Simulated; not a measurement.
# TaBi3: structure types compared

Which of 2 starting structures gives the lowest energy for TaBi3? Each is relaxed alike.

Program: an electronic-structure code. Level of theory: DFT PBE, scalar-relativistic, plane waves, PAW. These are calculated values, not measurements.

## Step 1: The starting structure

The structure is hexagonal, space group P6/mmm (No. 191). Conventional cell: a = 4.997 Å, b = 4.997 Å, c = 5.274 Å, α = 90.00°, β = 90.00°, γ = 120.00°. Around Ta (site symmetry 6/mmm) lie 8 Bi at 2.64 to 2.89 Å. Around Bi (site symmetry 6/mmm) lie 2 Ta at 2.64 Å. Bi (site symmetry -6m2) is surrounded by 3 Ta at 2.89 Å and 3 Bi at 2.89 Å.

As a file:

```xyz
4
Lattice="4.9971 0.0000 0.0000 -2.4985 4.3276 0.0000 0.0000 0.0000 5.2739" Properties=species:S:1:pos:R:3 pbc="T T T"
Ta    0.0000    0.0000    0.0000
Bi    0.0000    0.0000    2.6369
Bi    0.0000    2.8851    0.0000
Bi    2.4985    1.4425    0.0000
```

This is candidate A: Li3N type (P6/mmm, No. 191).

## Step 2: A first look at the start (candidate A)

input.yaml reads:

```yaml
crystal:
  lattice:
    - [4.9970719973, 0.0, 0.0]
    - [-2.4985359986, 4.3275912943, 0.0]
    - [0.0, 0.0, 5.2738909416]
  atoms:
    - { symbol: Ta, position: [0.0, 0.0, 0.0] }
    - { symbol: Bi, position: [0.0, 0.0, 0.5] }
    - { symbol: Bi, position: [0.3333333333, 0.6666666667, 0.0] }
    - { symbol: Bi, position: [0.6666666667, 0.3333333333, 0.0] }
basis:
  ecutwfc: 420
kpoints:
  mp_grid: { grid: [6, 6, 4] }
hamiltonian:
  xc: pbe
scf:
  occupations: { method: gaussian, width: 0.1 }
  lower_state_search: "off"
output:
  forces: true
  stress: true
  eigenvalues: true
```

Started as:

```
$ dft run input.yaml --threads 1 --pin off --max-ram 2560MiB --backend cpu --events-out ev --progress --plain --runs-dir out
```

Log (excerpt; [...] marks lines left out):

```text
Warning: RAYON_NUM_THREADS=1 ignored (pool sized by the plan → 1); use --threads N
[...]
Pseudopotentials: kind: paw
Pseudopotential: Ta, paw, valence charge 13, recommended cutoff 420 eV (normal), Ta.paw
Pseudopotential: Bi, paw, valence charge 15, recommended cutoff 420 eV (normal), Bi.paw
Functional definition: PBE
[...]
Crystal: 4 atoms, lattice volume = 114.049 Å³
Basis set: ecut = 420 eV, 2255 PW (Γ), exchange–correlation on 72×72×72 points (8 copies of the dense FFT grid, shifted against one another)
Bands: 35, of which v1, the nominal top of the filled ones, is band 29 counted from 1 (28 counted from 0)
Symmetry: 24 space group operations
Space group: P6/mmm (ITA 191), of the structure as read, at distance tolerance 4.8e-5 Å
[...]
SCF converged after 8 iterations
Free energy (F): -47118.233289 eV
[...]
E sigma→0 (E₀):  -47118.219841 eV
Entropy (-TS):   -0.026896 eV (-6.724 meV/atom)
Fermi energy:    12.511808 eV
[...]
--- Forces (eV/Å), atoms counted from 1 ---
  atom   1  Ta    -0.00000000     0.00000000     0.00000000
  atom   2  Bi     0.00000000    -0.00000000     0.00000000
  atom   3  Bi    -0.00000000     0.00000000     0.00000000
  atom   4  Bi    -0.00000000    -0.00000000     0.00000000
[...]
--- Stress (GPa, compression-positive) ---
       21.012663      -0.000000       0.000000
       -0.000000      21.012663       0.000000
        0.000000       0.000000      11.678751
  P = ⅓ Tr σ = 17.9014 GPa (179.014 kbar)
--- Band table (eV; the first three rows and the last of 21) ---
[...]
```

It took 4.3 s on 1 thread of Arm Neoverse V2, shared host; peak memory 0.39 GiB.

The probe gives pressure 17.9 GPa, largest force 0.00 eV/Å, gap on this mesh none (metal). Stress or forces are large, so a loose relaxation on a coarse mesh comes first.

## Step 3: Rough relaxation on the coarse mesh (candidate A)

input.yaml: that of step 2 with these lines changed.

```diff
@@ -23 +23,6 @@
   eigenvalues: true
+relax:
+  adjacent_minimum: "off"
+  f_tol: 0.04
+  max_steps: 70
+  cell: { stress_tol: 0.4 }
```

Started as:

```
$ dft run input.yaml --threads 1 --pin off --max-ram 2560MiB --backend cpu --events-out ev --progress --plain --runs-dir out
```

Log:

```text
Warning: RAYON_NUM_THREADS=1 ignored (pool sized by the plan → 1); use --threads N
Engine: dft, aarch64-unknown-linux-gnu
Pseudopotentials: kind: paw
Pseudopotential: Ta, paw, valence charge 13, recommended cutoff 420 eV (normal), Ta.paw
Pseudopotential: Bi, paw, valence charge 15, recommended cutoff 420 eV (normal), Bi.paw
Functional definition: PBE
  parameter kappa = 0.804
  parameter beta = 0.06672455060314922
  exchange = pbe_x(kappa = kappa, mu = beta*pi^2/3)
  correlation = pbe_c(beta = beta)
Crystal: 4 atoms, lattice volume = 114.049 Å³
Basis set: ecut = 420 eV, 2255 PW (Γ), exchange–correlation on 72×72×72 points (8 copies of the dense FFT grid, shifted against one another)
Bands: 35, of which v1, the nominal top of the filled ones, is band 29 counted from 1 (28 counted from 0)
Symmetry: 24 space group operations
Space group: P6/mmm (ITA 191), of the structure as read, at distance tolerance 4.8e-5 Å
k-points: 21 of 144
Non-local potential: Ta, projectors of the file, l = 0: 3, l = 1: 2, l = 2: 2, l = 3: 1
Non-local potential: Bi, projectors of the file, l = 0: 2, l = 1: 2, l = 2: 2, l = 3: 2
PAW form: soft (Blöchl's): semilocal exchange-correlation on the pseudo side does not see the compensation charge
PAW one-centre angular grid: Ta, 590 points (default); XC on 64 Gauss nodes
PAW one-centre angular grid: Bi, 590 points (default); XC on 64 Gauss nodes
Initial density: superposition of atomic densities (neutral atoms: chi_scale 0, normalization atom), corrected by the library's trained network
Initial wavefunctions: pseudopotential atomic-orbital guess
Functional: x = pbe(κ = 0.804, μ = 0.2195149727645171), c = pbe(β = 0.06672455060314922)
SCF iter   1: F=—  HF=-47118.289936 eV  |F-HF|=—  |Δ(HF+E_count)|=         —  Δρ=7.50e-3  dr2=2.72e-1  ethr=1.77e-3  ⟨swp⟩=6.4  Hψ=3111  notcnv=0
preconditioner: auto → LDOS  [insulator: Δε(μ)=0.112 eV  Ē_g=18.162 eV  σ=0.100 eV  W_gap=0.53  n_scr=22 (ndim 8)  ℏωp=24.6 eV  f_vac=0.045  D(μ)=2.50/eV (n_scr^D=20)  ε∞_Penn≈2.8  β→1.0]
SCF iter   2: F=—  HF=-47118.250402 eV  |F-HF|=—  |Δ(HF+E_count)|=   3.95e-2  Δρ=5.89e-3  dr2=1.27e-1  ethr=4.70e-4  ⟨swp⟩=2.1  Hψ=1148  notcnv=0  defer=26
SCF iter   3: F=—  HF=-47118.233841 eV  |F-HF|=—  |Δ(HF+E_count)|=   1.66e-2  Δρ=8.93e-4  dr2=3.47e-3  ethr=2.18e-4  ⟨swp⟩=2.0  Hψ=894  notcnv=0  defer=26
SCF iter   4: F=—  HF=-47118.233332 eV  |F-HF|=—  |Δ(HF+E_count)|=   5.09e-4  Δρ=2.85e-4  dr2=2.07e-4  ethr=5.98e-6  ⟨swp⟩=2.0  Hψ=916  notcnv=0  defer=26
SCF iter   5: F=—  HF=-47118.233325 eV  |F-HF|=—  |Δ(HF+E_count)|=   6.97e-6  Δρ=1.44e-4  dr2=6.35e-5  ethr=3.57e-7  ⟨swp⟩=1.4  Hψ=718  notcnv=0  defer=26
SCF iter   6: F=—  HF=-47118.233289 eV  |F-HF|=—  |Δ(HF+E_count)|=   3.62e-5  Δρ=3.40e-5  dr2=1.43e-6  ethr=1.09e-7  ⟨swp⟩=1.9  Hψ=799  notcnv=0  defer=26
SCF iter   7: F=—  HF=-47118.233289 eV  |F-HF|=—  |Δ(HF+E_count)|=   3.04e-7  Δρ=8.20e-6  dr2=2.17e-7  ethr=2.46e-9  ⟨swp⟩=2.0  Hψ=1237  notcnv=0  defer=26
SCF iter   8: F=-47118.233289 eV  HF=-47118.233289 eV  |F-HF|=1.18e-8  |Δ(HF+E_count)|=   3.30e-9  Δρ=2.63e-6  dr2=1.54e-8  ethr=1.72e-10  ⟨swp⟩=10.2  Hψ=3301  notcnv=0
SCF 1 converged in 8 iterations: F = -47118.233289 eV  dr2 = 1.54e-8
relax step   1: F+E_penalty+E_count = -47118.23328861 eV  Δ(F+E_penalty+E_count) = +0.000e0 eV  max|allowed force component| = 2.961e-16 eV/Å  Δτ_max = 0.0000 Å  P = +17.901 GPa  Ω = 114.049 Å³  (8 SCF iters, dr2 threshold 1.00e-7 eV, accepted)
Crystal: 4 atoms, lattice volume = 128.800 Å³
Basis set: ecut = 420 eV, 2509 PW (Γ), exchange–correlation on 72×72×72 points (8 copies of the dense FFT grid, shifted against one another)
Initial density: handed on by an earlier stage of this run
Initial wavefunctions: those handed on with the density
SCF iter   1: F=—  HF=-47119.559389 eV  |F-HF|=—  |Δ(HF+E_count)|=         —  Δρ=1.98e-2  dr2=1.93e0  ethr=3.10e-3  ⟨swp⟩=8.0  Hψ=3415  notcnv=0
preconditioner: auto → LDOS  [metal: Δε(μ)=0.028 eV  Ē_g=17.912 eV  σ=0.100 eV  W_gap=0.15  n_scr=22 (ndim 8)  ℏωp=23.1 eV  f_vac=0.089  D(μ)=4.56/eV (n_scr^D=28)  β→1.0]
SCF iter   2: F=—  HF=-47119.297192 eV  |F-HF|=—  |Δ(HF+E_count)|=   2.62e-1  Δρ=7.59e-3  dr2=7.51e-2  ethr=3.10e-3  ⟨swp⟩=2.4  Hψ=1053  notcnv=0  defer=19
SCF iter   3: F=—  HF=-47119.285898 eV  |F-HF|=—  |Δ(HF+E_count)|=   1.13e-2  Δρ=1.86e-3  dr2=5.01e-3  ethr=1.30e-4  ⟨swp⟩=2.0  Hψ=1426  notcnv=0  defer=19
SCF iter   4: F=—  HF=-47119.285267 eV  |F-HF|=—  |Δ(HF+E_count)|=   6.31e-4  Δρ=3.41e-4  dr2=3.15e-4  ethr=8.63e-6  ⟨swp⟩=2.0  Hψ=1190  notcnv=0  defer=19
SCF iter   5: F=—  HF=-47119.285313 eV  |F-HF|=—  |Δ(HF+E_count)|=   4.65e-5  Δρ=9.21e-5  dr2=8.34e-6  ethr=5.43e-7  ⟨swp⟩=2.0  Hψ=920  notcnv=0  defer=19
SCF iter   6: F=—  HF=-47119.285313 eV  |F-HF|=—  |Δ(HF+E_count)|=   1.02e-7  Δρ=2.88e-5  dr2=1.58e-6  ethr=6.90e-10  ⟨swp⟩=11.2  Hψ=3831  notcnv=0
SCF iter   7: F=-47119.285313 eV  HF=-47119.285313 eV  |F-HF|=1.87e-8  |Δ(HF+E_count)|=   4.93e-8  Δρ=6.36e-6  dr2=4.95e-8  ethr=6.90e-10  ⟨swp⟩=5.8  Hψ=2932  notcnv=0
SCF 2 converged in 7 iterations: F = -47119.285313 eV  dr2 = 4.95e-8
relax step   2: F+E_penalty+E_count = -47119.28531340 eV  Δ(F+E_penalty+E_count) = -1.052e0 eV  max|allowed force component| = 2.128e-16 eV/Å  Δτ_max = 0.0000 Å  P = +5.124 GPa  Ω = 128.800 Å³  energy of the carried Pulay correction = -3.771e-3 eV  (7 SCF iters, dr2 threshold 4.00e-7 eV, accepted)
Crystal: 4 atoms, lattice volume = 135.812 Å³
Basis set: ecut = 420 eV, 2617 PW (Γ), exchange–correlation on 72×72×72 points (8 copies of the dense FFT grid, shifted against one another)
iter 1 solved again at ethr=5.69e-4 eV; its pass at ethr=3.10e-3 eV (dr2=3.30e-1 eV) is discarded
SCF iter   1: F=—  HF=-47119.465747 eV  |F-HF|=—  |Δ(HF+E_count)|=         —  Δρ=7.98e-3  dr2=3.32e-1  ethr=5.69e-4  ⟨swp⟩=1.0  Hψ=3707  notcnv=0
preconditioner: auto → LDOS  [metal: Δε(μ)=0.037 eV  Ē_g=17.551 eV  σ=0.100 eV  W_gap=0.21  n_scr=28 (ndim 8)  ℏωp=22.5 eV  f_vac=0.091  D(μ)=3.78/eV (n_scr^D=20)  β→1.0]
SCF iter   2: F=—  HF=-47119.425067 eV  |F-HF|=—  |Δ(HF+E_count)|=   4.07e-2  Δρ=2.49e-3  dr2=2.05e-2  ethr=5.69e-4  ⟨swp⟩=2.0  Hψ=984  notcnv=0
SCF iter   3: F=—  HF=-47119.423189 eV  |F-HF|=—  |Δ(HF+E_count)|=   1.88e-3  Δρ=3.68e-4  dr2=3.42e-4  ethr=3.54e-5  ⟨swp⟩=2.0  Hψ=871  notcnv=0
SCF iter   4: F=—  HF=-47119.423247 eV  |F-HF|=—  |Δ(HF+E_count)|=   5.83e-5  Δρ=8.55e-5  dr2=2.79e-5  ethr=5.90e-7  ⟨swp⟩=2.0  Hψ=939  notcnv=0
SCF iter   5: F=-47119.423245 eV  HF=-47119.423245 eV  |F-HF|=2.82e-8  |Δ(HF+E_count)|=   1.84e-6  Δρ=1.87e-5  dr2=3.74e-7  ethr=6.90e-10  ⟨swp⟩=5.8  Hψ=3874  notcnv=0
SCF 3 converged in 5 iterations: F = -47119.423245 eV  dr2 = 3.74e-7
relax step   3: F+E_penalty+E_count = -47119.42324533 eV  Δ(F+E_penalty+E_count) = -1.379e-1 eV  max|allowed force component| = 3.146e-16 eV/Å  Δτ_max = 0.0000 Å  P = +1.269 GPa  Ω = 135.812 Å³  energy of the carried Pulay correction = -5.412e-3 eV  (5 SCF iters, dr2 threshold 4.00e-7 eV, accepted)
Crystal: 4 atoms, lattice volume = 138.725 Å³
Basis set: ecut = 420 eV, 2677 PW (Γ), exchange–correlation on 72×72×72 points (8 copies of the dense FFT grid, shifted against one another)
iter 1 solved again at ethr=8.44e-5 eV; its pass at ethr=3.10e-3 eV (dr2=4.89e-2 eV) is discarded
SCF iter   1: F=—  HF=-47119.440163 eV  |F-HF|=—  |Δ(HF+E_count)|=         —  Δρ=3.03e-3  dr2=4.91e-2  ethr=8.44e-5  ⟨swp⟩=1.0  Hψ=3759  notcnv=0
preconditioner: auto → LDOS  [metal: Δε(μ)=0.093 eV  Ē_g=17.444 eV  σ=0.100 eV  W_gap=0.46  n_scr=28 (ndim 8)  ℏωp=22.3 eV  f_vac=0.092  D(μ)=3.50/eV (n_scr^D=20)  β→1.0]
SCF iter   2: F=—  HF=-47119.434604 eV  |F-HF|=—  |Δ(HF+E_count)|=   5.56e-3  Δρ=1.18e-3  dr2=5.44e-3  ethr=8.44e-5  ⟨swp⟩=2.0  Hψ=858  notcnv=0
SCF iter   3: F=—  HF=-47119.434013 eV  |F-HF|=—  |Δ(HF+E_count)|=   5.91e-4  Δρ=2.30e-4  dr2=2.22e-4  ethr=9.38e-6  ⟨swp⟩=2.0  Hψ=875  notcnv=0
SCF iter   4: F=—  HF=-47119.434022 eV  |F-HF|=—  |Δ(HF+E_count)|=   9.48e-6  Δρ=4.18e-5  dr2=2.59e-6  ethr=3.83e-7  ⟨swp⟩=2.0  Hψ=1044  notcnv=0
SCF iter   5: F=-47119.434021 eV  HF=-47119.434021 eV  |F-HF|=6.56e-8  |Δ(HF+E_count)|=   8.14e-7  Δρ=9.78e-6  dr2=8.56e-8  ethr=6.90e-10  ⟨swp⟩=7.6  Hψ=3551  notcnv=0
SCF 4 converged in 5 iterations: F = -47119.434021 eV  dr2 = 8.56e-8
relax step   4: F+E_penalty+E_count = -47119.43402148 eV  Δ(F+E_penalty+E_count) = -1.078e-2 eV  max|allowed force component| = 2.035e-16 eV/Å  Δτ_max = 0.0000 Å  P = -0.051 GPa  Ω = 138.725 Å³  energy of the carried Pulay correction = -6.064e-3 eV  (5 SCF iters, dr2 threshold 4.00e-7 eV, accepted)
Basis set: ecut = 420 eV, 2677 PW (Γ), exchange–correlation on 80×80×80 points (8 copies of the dense FFT grid, shifted against one another)
Initial wavefunctions: pseudopotential atomic-orbital guess (no wavefunctions were taken with the density)
iter 1 solved again at ethr=3.75e-7 eV; its pass at ethr=3.10e-3 eV (dr2=2.18e-4 eV) is discarded
SCF iter   1: F=—  HF=-47119.406316 eV  |F-HF|=—  |Δ(HF+E_count)|=         —  Δρ=1.33e-3  dr2=2.48e-4  ethr=3.75e-7  ⟨swp⟩=3.8  Hψ=5127  notcnv=0
preconditioner: auto → LDOS  [metal: Δε(μ)=0.021 eV  Ē_g=17.404 eV  σ=0.100 eV  W_gap=0.12  n_scr=28 (ndim 8)  ℏωp=22.3 eV  f_vac=0.088  D(μ)=3.40/eV (n_scr^D=20)  β→1.0]
SCF iter   2: F=—  HF=-47119.440838 eV  |F-HF|=—  |Δ(HF+E_count)|=   3.45e-2  Δρ=1.96e-4  dr2=2.47e-4  ethr=3.75e-7  ⟨swp⟩=2.9  Hψ=1016  notcnv=0
SCF iter   3: F=—  HF=-47119.440648 eV  |F-HF|=—  |Δ(HF+E_count)|=   1.91e-4  Δρ=1.13e-4  dr2=2.66e-5  ethr=3.75e-7  ⟨swp⟩=1.5  Hψ=749  notcnv=0
SCF iter   4: F=—  HF=-47119.440790 eV  |F-HF|=—  |Δ(HF+E_count)|=   1.42e-4  Δρ=2.30e-5  dr2=2.27e-6  ethr=4.59e-8  ⟨swp⟩=2.0  Hψ=812  notcnv=0
SCF iter   5: F=—  HF=-47119.440818 eV  |F-HF|=—  |Δ(HF+E_count)|=   2.84e-5  Δρ=7.26e-6  dr2=5.37e-8  ethr=3.92e-9  ⟨swp⟩=2.0  Hψ=1156  notcnv=0
SCF iter   6: F=—  HF=-47119.440818 eV  |F-HF|=—  |Δ(HF+E_count)|=   1.41e-8  Δρ=1.33e-6  dr2=3.38e-9  ethr=9.26e-11  ⟨swp⟩=2.0  Hψ=1256  notcnv=0
SCF iter   7: F=-47119.440818 eV  HF=-47119.440818 eV  |F-HF|=1.67e-10  |Δ(HF+E_count)|=   2.68e-9  Δρ=3.25e-7  dr2=3.68e-10  ethr=4.41e-12  ⟨swp⟩=5.9  Hψ=2735  notcnv=0
SCF 5 converged in 7 iterations: F = -47119.440818 eV  dr2 = 3.68e-10
relax step   5: F+E_penalty+E_count = -47119.44081818 eV  Δ(F+E_penalty+E_count) = -6.797e-3 eV  max|allowed force component| = 2.220e-16 eV/Å  Δτ_max = 0.0000 Å  P = -0.011 GPa  Ω = 138.725 Å³  stress off target by 1.04e-1 GPa  SCF on the basis re-selected at this cell (its energy is not comparable with the rows above)  (7 SCF iters)
basis re-selected at this cell: Δ(F+E_penalty+E_count) = -6.797e-3 eV, ΔP = +0.040 GPa vs the last step (what re-selecting the basis moved, of the pressure what is left beyond the Pulay correction that the steps carried, after the strain that the cell walked since its last selection, with what the two solves' SCF thresholds leave and, on support functions, any second-order correction that the steps lacked; it is no measure of the basis error at this ecutwfc). The dense FFT grid was sized anew with the basis: this SCF ran on 40×40×40 points, the steps before it on 36×36×36, so part of this shift can come from that change (see relax.cell in the input reference). This SCF's stress stands 1.04e-1 GPa from its target on what of the cell is left free (relax.cell.stress_tol is 4.00e-1 GPa) and its largest allowed force component is 2.22e-16 eV/Å (relax.f_tol is 4.00e-2 eV/Å): within both
SCF converged after 7 iterations
Free energy (F): -47119.440818 eV
Harris-Foulkes:  -47119.440818 eV  (|F-HF|=1.67e-10)
Internal energy: -47119.423682 eV  (E = F + TS)
E sigma→0 (E₀):  -47119.432250 eV
Entropy (-TS):   -0.017136 eV (-4.284 meV/atom)
Fermi energy:    9.520799 eV
--- Per-component energies (eV) ---
  E_band       = -570.919381
  E_kinetic    = 1271.664595
  E_local      = -6274.690368  (includes V_loc(G=0)·N_el)
  E_nonlocal   = 1693.296957
  E_hartree    = 2172.057438
  E_xc         = -669.060920
  E_vxc        = -632.758438  (∫ρ·V_xc dr)
  E_paw        = -40387.434853  (= ΣΔE_a)
  E_vpaw       = -972.546613  (= ΣTr[D̂ρ^β])
  E_aug_tail   = -0.001165  (compensation charges beyond the density's cutoff)
  E_ewald      = -4925.255365
  E_smearing   = -0.017136  (= −TS)
  E_closure    = 0.000000  (closes the sum)
  Σ components = -47119.440818   (vs F -47119.440818, Δ=0.00e0)
--- Forces (eV/Å), atoms counted from 1 ---
  atom   1  Ta     0.00000000    -0.00000000     0.00000000
  atom   2  Bi    -0.00000000     0.00000000     0.00000000
  atom   3  Bi    -0.00000000    -0.00000000    -0.00000000
  atom   4  Bi     0.00000000     0.00000000     0.00000000
  max |Σ_I F_I| component: 1.05e-27 eV/Å
--- Stress (GPa, compression-positive) ---
       -0.069120      -0.000000      -0.000000
       -0.000000      -0.069120      -0.000000
       -0.000000      -0.000000       0.104172
  P = ⅓ Tr σ = -0.0114 GPa (-0.114 kbar)
--- Band table (eV; the first three rows and the last of 21) ---
  k-point 0: bands = ["-58.7135", "-25.3390", "-25.1565", "-25.1565", "-13.4038", "-13.3010", "-13.3010", "-13.2671", "-13.2671", "-13.2546", "-13.2546", "-13.2280", "-13.2160", "-13.2099", "-13.2099", "-13.1401", "-13.1401", "-13.1314", "-13.1314", "-3.2041", "-1.1164", "0.9543", "5.6396", "5.6396", "6.2621", "8.1652", "8.1652", "9.6005", "9.6005", "10.3575", "11.1176", "11.2490", "11.4903", "11.4903", "11.5369"]
  k-point 1: bands = ["-58.7135", "-25.3471", "-25.1567", "-25.1567", "-13.4034", "-13.3031", "-13.3031", "-13.2670", "-13.2670", "-13.2525", "-13.2525", "-13.2157", "-13.2075", "-13.2075", "-13.1958", "-13.1458", "-13.1458", "-13.1259", "-13.1259", "-3.1104", "-1.0854", "0.9660", "5.6579", "5.6579", "5.9770", "7.9679", "7.9679", "8.2993", "9.5927", "9.5927", "10.9238", "11.1366", "11.8598", "11.8598", "12.9489"]
  k-point 2: bands = ["-58.7135", "-25.3550", "-25.1569", "-25.1569", "-13.4031", "-13.3051", "-13.3051", "-13.2670", "-13.2670", "-13.2506", "-13.2506", "-13.2155", "-13.2049", "-13.2049", "-13.1635", "-13.1495", "-13.1495", "-13.1224", "-13.1224", "-3.0117", "-1.0497", "0.9778", "5.6766", "5.6766", "5.7242", "7.2318", "7.7948", "7.7948", "9.5977", "9.5977", "10.6507", "11.1346", "12.1935", "12.1935", "12.9987"]
  k-point 20: bands = ["-58.7134", "-25.3551", "-25.1573", "-25.1573", "-13.3826", "-13.3656", "-13.3656", "-13.3132", "-13.2589", "-13.2589", "-13.2491", "-13.2491", "-13.1924", "-13.1631", "-13.1439", "-13.1439", "-13.1404", "-13.1404", "-13.0170", "-1.3946", "-1.3946", "-0.9176", "3.7545", "6.3353", "6.3353", "6.4806", "8.2917", "8.2917", "10.3770", "10.3770", "11.7240", "11.7240", "11.7842", "11.7842", "12.4606"]
--- Relaxed structure (4 steps of the walk, 4 accepted, 1 SCFs on fresh bases) ---
  F+E_penalty+E_count = -47119.44081818 eV   max|allowed force component| = 2.220e-16 eV/Å   (the final SCF, on the basis selected at the relaxed cell)
  cell:  # Å, volume = 138.7255 Å³
    - [5.390391675157688, -3.1139667377788854e-11, 0.0]
    - [-2.6951958375518763, 4.668216127050283, 0.0]
    - [0.0, 0.0, 5.5129615765029]
  atoms:
    - { symbol: Ta, position: [1.2819661110722478e-36, -4.0794882471782334e-35, 0.0] }
    - { symbol: Bi, position: [1.7873321055070858e-35, 6.304663654743246e-35, 0.5000000000000001] }
    - { symbol: Bi, position: [0.33333333333333326, 0.6666666666666667, 0.0] }
    - { symbol: Bi, position: [0.6666666666666666, 0.33333333333333326, 0.0] }
```

It took 23 s on 1 thread of Arm Neoverse V2, shared host; peak memory 0.43 GiB.

Step by step:

| step | E - E(step 1) (eV/cell) | largest force component (eV/Å) | pressure (GPa) | volume (Å³) |
| --- | --- | --- | --- | --- |
| 1 | 0.0000 | 0.0000 | 17.90 | 114.05 |
| 2 | -1.0520 | 0.0000 | 5.12 | 128.80 |
| 3 | -1.1900 | 0.0000 | 1.27 | 135.81 |
| 4 | -1.2007 | 0.0000 | -0.05 | 138.73 |
| 5 | -1.2075 | 0.0000 | -0.01 | 138.73 |

Step 1 is the start. Step 5 repeats the geometry before it on a plane-wave basis chosen anew for that cell, so its energy need not be comparable with the rows above.

|  | before | after | change |
| --- | --- | --- | --- |
| a (Å) | 4.997 | 5.390 | +7.9 % |
| b (Å) | 4.997 | 5.390 | +7.9 % |
| c (Å) | 5.274 | 5.513 | +4.5 % |
| volume (Å³/atom) | 28.51 | 34.68 | +21.6 % |
| shortest distance (Å) | 2.637 | 2.756 | +4.5 % |
| space group (0.01 Å) | P6/mmm | P6/mmm | same |

Forces and stress were held to the start's 24 operations: a distortion of lower symmetry was not tested.

## Step 4: Full relaxation (candidate A)

input.yaml reads:

```yaml
crystal:
  lattice:
    - [5.3903916752, 0.0, 0.0]
    - [-2.6951958376, 4.668216127, 0.0]
    - [0.0, 0.0, 5.5129615765]
  atoms:
    - { symbol: Ta, position: [0.0, 0.0, 0.0] }
    - { symbol: Bi, position: [0.0, 0.0, 0.5] }
    - { symbol: Bi, position: [0.3333333333, 0.6666666667, 0.0] }
    - { symbol: Bi, position: [0.6666666667, 0.3333333333, 0.0] }
basis:
  ecutwfc: 420
kpoints:
  mp_grid: { grid: [12, 12, 8] }
hamiltonian:
  xc: pbe
scf:
  occupations: { method: gaussian, width: 0.1 }
output:
  forces: true
  stress: true
  eigenvalues: true
relax:
  adjacent_minimum: "off"
  f_tol: 0.01
  max_steps: 80
  cell: { stress_tol: 0.05 }
```

Started as:

```
$ dft run input.yaml --threads 1 --pin off --max-ram 2560MiB --backend cpu --events-out ev --progress --plain --runs-dir out
```

Log (excerpt; [...] marks lines left out):

```text
Warning: RAYON_NUM_THREADS=1 ignored (pool sized by the plan → 1); use --threads N
[...]
Pseudopotentials: kind: paw
Pseudopotential: Ta, paw, valence charge 13, recommended cutoff 420 eV (normal), Ta.paw
Pseudopotential: Bi, paw, valence charge 15, recommended cutoff 420 eV (normal), Bi.paw
Functional definition: PBE
[...]
Crystal: 4 atoms, lattice volume = 138.725 Å³
[...]
  cell:  # Å, volume = 138.3127 Å³
    - [5.372484856259554, 0.0, 0.0]
    - [-2.686242428129777, 4.652708366967962, 0.0]
    - [0.0, 0.0, 5.53325926127968]
  atoms:
    - { symbol: Ta, position: [-1.275261723336962e-35, 4.2975238738085047e-35, 0.0] }
    - { symbol: Bi, position: [-1.197587464138476e-34, -8.766948702569351e-35, 0.5] }
    - { symbol: Bi, position: [0.33333333333333326, 0.6666666666666666, 0.0] }
    - { symbol: Bi, position: [0.6666666666666667, 0.33333333333333326, 0.0] }
```

Wall time 85 s (1 thread of Arm Neoverse V2, shared host); peak memory 0.62 GiB.

Relaxation path:

| step | E - E(step 1) (eV/cell) | largest force component (eV/Å) | pressure (GPa) | volume (Å³) |
| --- | --- | --- | --- | --- |
| 1 | 0.0000 | 0.0000 | -0.16 | 138.73 |
| 2 | -0.0016 | 0.0000 | 0.13 | 137.98 |
| 3 | -0.0024 | 0.0000 | -0.01 | 138.31 |
| 4 | -0.0023 | 0.0000 | -0.01 | 138.31 |

Step 1 is the start. Step 4 repeats the geometry before it on a plane-wave basis chosen anew for that cell, so its energy need not be comparable with the rows above.

|  | before | after | change |
| --- | --- | --- | --- |
| a (Å) | 5.390 | 5.372 | -0.3 % |
| b (Å) | 5.390 | 5.372 | -0.3 % |
| c (Å) | 5.513 | 5.533 | +0.4 % |
| volume (Å³/atom) | 34.68 | 34.58 | -0.3 % |
| shortest distance (Å) | 2.756 | 2.767 | +0.4 % |
| space group (0.01 Å) | P6/mmm | P6/mmm | same |

Forces and stress were held to the start's 24 operations: a distortion of lower symmetry was not tested.

[end of part 1 of 3]
